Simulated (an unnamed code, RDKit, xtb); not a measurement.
# C5H5NS: ranking a sample of isomers, part 2 of 2

A sample of isomers of C5H5NS is drawn. Aim: find which of them has the lowest free energy at 298.15 K, then its properties. The sample is small against all isomers, and the most stable one of this formula need not be in it.

xtb, the unnamed code and PySCF; isolated molecules.

### 10 c049a at MP2/def2-TZVPP

File input.yaml:

```yaml
crystal:
  periodic: [false, false, false]
  atoms:
    - symbol: C
      position_ang: [0.521999, 0.864237, -3.239637]
    - symbol: C
      position_ang: [-0.435724, 0.624751, -2.241711]
    - symbol: C
      position_ang: [-0.022629, 0.625621, -0.907502]
    - symbol: C
      position_ang: [2.137767, 1.067536, -1.467541]
    - symbol: C
      position_ang: [1.846933, 1.091604, -2.832352]
    - symbol: N
      position_ang: [1.234124, 0.840627, -0.508872]
    - symbol: S
      position_ang: [0.155561, 0.894799, -4.962508]
    - symbol: H
      position_ang: [-1.165260, 0.638281, -4.842313]
    - symbol: H
      position_ang: [-1.484374, 0.440493, -2.492479]
    - symbol: H
      position_ang: [-0.761371, 0.439672, -0.116672]
    - symbol: H
      position_ang: [3.168978, 1.243684, -1.134556]
    - symbol: H
      position_ang: [2.637112, 1.283702, -3.563780]
basis:
  gaussian:
    orbitals: def2-TZVPP
correlation:
  method: mp2
  frozen_orbitals: {H: 0, "N": 1, C: 1, S: 5}
```

Command:

```bash
$ dft run input.yaml --threads 2 --pin off --max-ram 4350MiB --events-out events.jsonl --progress --plain --runs-dir runs
```

Standard output:

```text
Warning: RAYON_NUM_THREADS=2 ignored (pool sized by the plan → 2); use --threads N
Functional definition: HF
  name "HF"
  exchange = exact_x
  correlation = 0
1800 factors; integrals over basis functions are off by at most 1.3e-3 eV
mean field evaluation 1: about -17527.9158 eV, gradient 3.8e1 eV
mean field evaluation 2: about -17528.3570 eV, gradient 3.8e1 eV
mean field evaluation 4: about -17532.7944 eV, gradient 5.7e0 eV
mean field evaluation 8: about -17532.9094 eV, gradient 5.2e-1 eV
mean field evaluation 16: about -17532.9115 eV, gradient 3.0e-6 eV
mean field -17532.91146281 eV, -644.3226120240 hartree, gradient 3.0e-6 eV, S^2 0.000000; 0 other end points of the search recorded, 0 dependent functions left out; unrestricted orbitals would lower it
11 core orbitals not correlated: weight in the atoms' cores, before any rotation towards them, 1.000 or more for the frozen orbitals, at most 0.000 for the correlated occupied ones
reference -17532.91146281 eV, -644.3226120240 hartree; 18, 18 occupied and 269, 269 virtual orbitals, 1800 factors
second order -31.46773889 eV of doubles, -0.00000000 eV of singles
Total energy: -17564.37920170 eV, -645.4790300985 hartree
```

It took 14 s on 2 threads of Intel Xeon at 2.70GHz, shared host; peak memory 0.93 GiB.

### 11 c612b at CCSD(T)/def2-SVP

File input.yaml:

```yaml
crystal:
  periodic: [false, false, false]
  atoms:
    - symbol: C
      position_ang: [0.153428, 3.181872, -2.419936]
    - symbol: C
      position_ang: [-0.211283, 1.908391, -2.653171]
    - symbol: C
      position_ang: [0.574647, 0.718322, -2.403372]
    - symbol: C
      position_ang: [0.204433, -0.596583, -2.640624]
    - symbol: C
      position_ang: [2.199921, -1.017121, -1.840371]
    - symbol: N
      position_ang: [1.117165, -1.556303, -2.323485]
    - symbol: S
      position_ang: [2.183565, 0.721710, -1.736353]
    - symbol: H
      position_ang: [1.132240, 3.432386, -1.997519]
    - symbol: H
      position_ang: [-0.521481, 4.010465, -2.646790]
    - symbol: H
      position_ang: [-1.202428, 1.704459, -3.077670]
    - symbol: H
      position_ang: [-0.764132, -0.882295, -3.060223]
    - symbol: H
      position_ang: [3.078030, -1.580140, -1.512317]
basis:
  gaussian: {orbitals: def2-SVP}
correlation: {method: ccsd_t, frozen_orbitals: {H: 0, "N": 1, C: 1, S: 5}}
```

Command:

```bash
$ dft run input.yaml --threads 2 --pin off --max-ram 4350MiB --events-out events.jsonl --progress --plain --runs-dir runs
```

Standard output (excerpt; [...] marks lines left out):

```text
Warning: RAYON_NUM_THREADS=2 ignored (pool sized by the plan → 2); use --threads N
[... 2 set-up lines as earlier in the session ...]
[...]
1292 factors; integrals over basis functions are off by at most 1.4e-3 eV
[...]
mean field -17520.77288733 eV, -643.8765276030 hartree, gradient 1.5e-6 eV, S^2 0.000000; 0 other end points of the search recorded, 0 dependent functions left out; unrestricted orbitals would lower it
11 core orbitals not correlated: weight in the atoms' cores, before any rotation towards them, 1.000 or more for the frozen orbitals, at most 0.000 for the correlated occupied ones
reference -17520.77288733 eV, -643.8765276030 hartree; 18, 18 occupied and 98, 98 virtual orbitals, 1292 factors
second order -25.82485119 eV of doubles, -0.00000000 eV of singles
cycle   1  -25.97495823 eV  change   -1.5e-1 eV  update   1.4e-1
[...]
cycle  10  -26.96820636 eV  change    3.4e-5 eV  update   2.5e-5
perturbative correction -1.22139505 eV, -0.0448854403 hartree
Total energy: -17548.96248874 eV, -644.9124763473 hartree
```

Wall time 24 s (2 threads of Intel Xeon at 2.70GHz, shared host); peak memory 0.84 GiB.

For c049a, c612b, c132a the log finds that unrestricted Hartree-Fock orbitals lie lower, a sign to watch the closed-shell reference there.

### 12 Putting it together

Energies in kcal/mol from c049a; G adds the thermal terms to the CCSD(T)/def2-SVP + MP2/def2-TZVPP - MP2/def2-SVP energy. The columns left of the relaxed level are at the tight-binding geometries.

```csv
label,SMILES,spin,GFN2-xTB,HF/STO-3G,r2SCAN-D4/def2-SVP,"r2SCAN-D4/def2-SVP, relaxed",HF/def2-SVP,MP2/def2-SVP,CCSD(T)/def2-SVP + MP2/def2-TZVPP - MP2/def2-SVP,G,share at equilibrium,T1
c049a,Sc1ccncc1,singlet,0.0,0.0,0.0,0.0,0.0,0.0,0.0,0.0,100.0 %,0.013
c612b,C=Cc1cncs1,singlet,13.3,18.8,15.0,14.6,21.6,14.5,11.6,12.2,< 0.1 %,0.014
c132a,[S-][n+]1ccccc1,singlet,2.1,42.2,16.0,15.3,21.9,21.3,17.9,20.8,< 0.1 %,0.022
```

Lowest found: c049a, `Sc1ccncc1`, a singlet. Bond lengths: C1–C2 1.404 Å, C2–C3 1.397 Å, C1–C5 1.405 Å, C4–C5 1.396 Å, C3–N6 1.336 Å, C4–N6 1.337 Å, C1–S7 1.762 Å, S7–H8 1.351 Å, C2–H9 1.094 Å, C3–H10 1.098 Å, C4–H11 1.098 Å, C5–H12 1.094 Å. Some angles: C1–C2–C3 118.5°, C2–C1–C5 117.7°, C2–C1–S7 123.8°, C5–C1–S7 118.5°, C2–C3–N6 124.3°, C1–C5–C4 118.5°, C5–C4–N6 124.3°, C3–N6–C4 116.7°, C1–C2–H9 121.3°, C3–C2–H9 120.2°.

```xyz
12

C     0.5220    0.8642   -3.2396
C    -0.4357    0.6248   -2.2417
C    -0.0226    0.6256   -0.9075
C     2.1378    1.0675   -1.4675
C     1.8469    1.0916   -2.8324
N     1.2341    0.8406   -0.5089
S     0.1556    0.8948   -4.9625
H    -1.1653    0.6383   -4.8423
H    -1.4844    0.4405   -2.4925
H    -0.7614    0.4397   -0.1167
H     3.1690    1.2437   -1.1346
H     2.6371    1.2837   -3.5638
```

### 13 Summary of results

This closing draws on all 2 parts.

| quantity | value |
| --- | --- |
| lowest structure found | Sc1ccncc1, singlet |
| next finalist | C=Cc1cncs1, singlet, 12.2 kcal/mol higher in G |
| share at equilibrium, among the finalists | 100.0 % |
| funnel | 25 starts, 25 minima at GFN2-xTB, 13 screening runs, 3 relaxed, 3 ranked |

**Reading.** The search ends on `Sc1ccncc1`. Among the finalists first place is clear (12.2 kcal/mol); structures outside the list aren't covered. GFN2-xTB, r2SCAN-D4/def2-SVP, r2SCAN-D4/def2-SVP, relaxed, HF/def2-SVP and MP2/def2-SVP already put its bonding pattern lowest among the structures in one piece; HF/STO-3G favours the singlet N#C[C@@H]1C=CSC1 (c551a, not a finalist). A large T1 diagnostic among the finalists warns that one reference determinant may not suffice. It concerns: the finalist [S-][n+]1ccccc1 (singlet). Lowest found is not proven lowest: the search is finite, and each finalist counts with one conformer. Only 14 drawn patterns were tried, so whole families of isomers are missing, and the result ranks this sample alone. The lowest isomer need not be the one that is made and kept in a bottle, which depends on barriers.
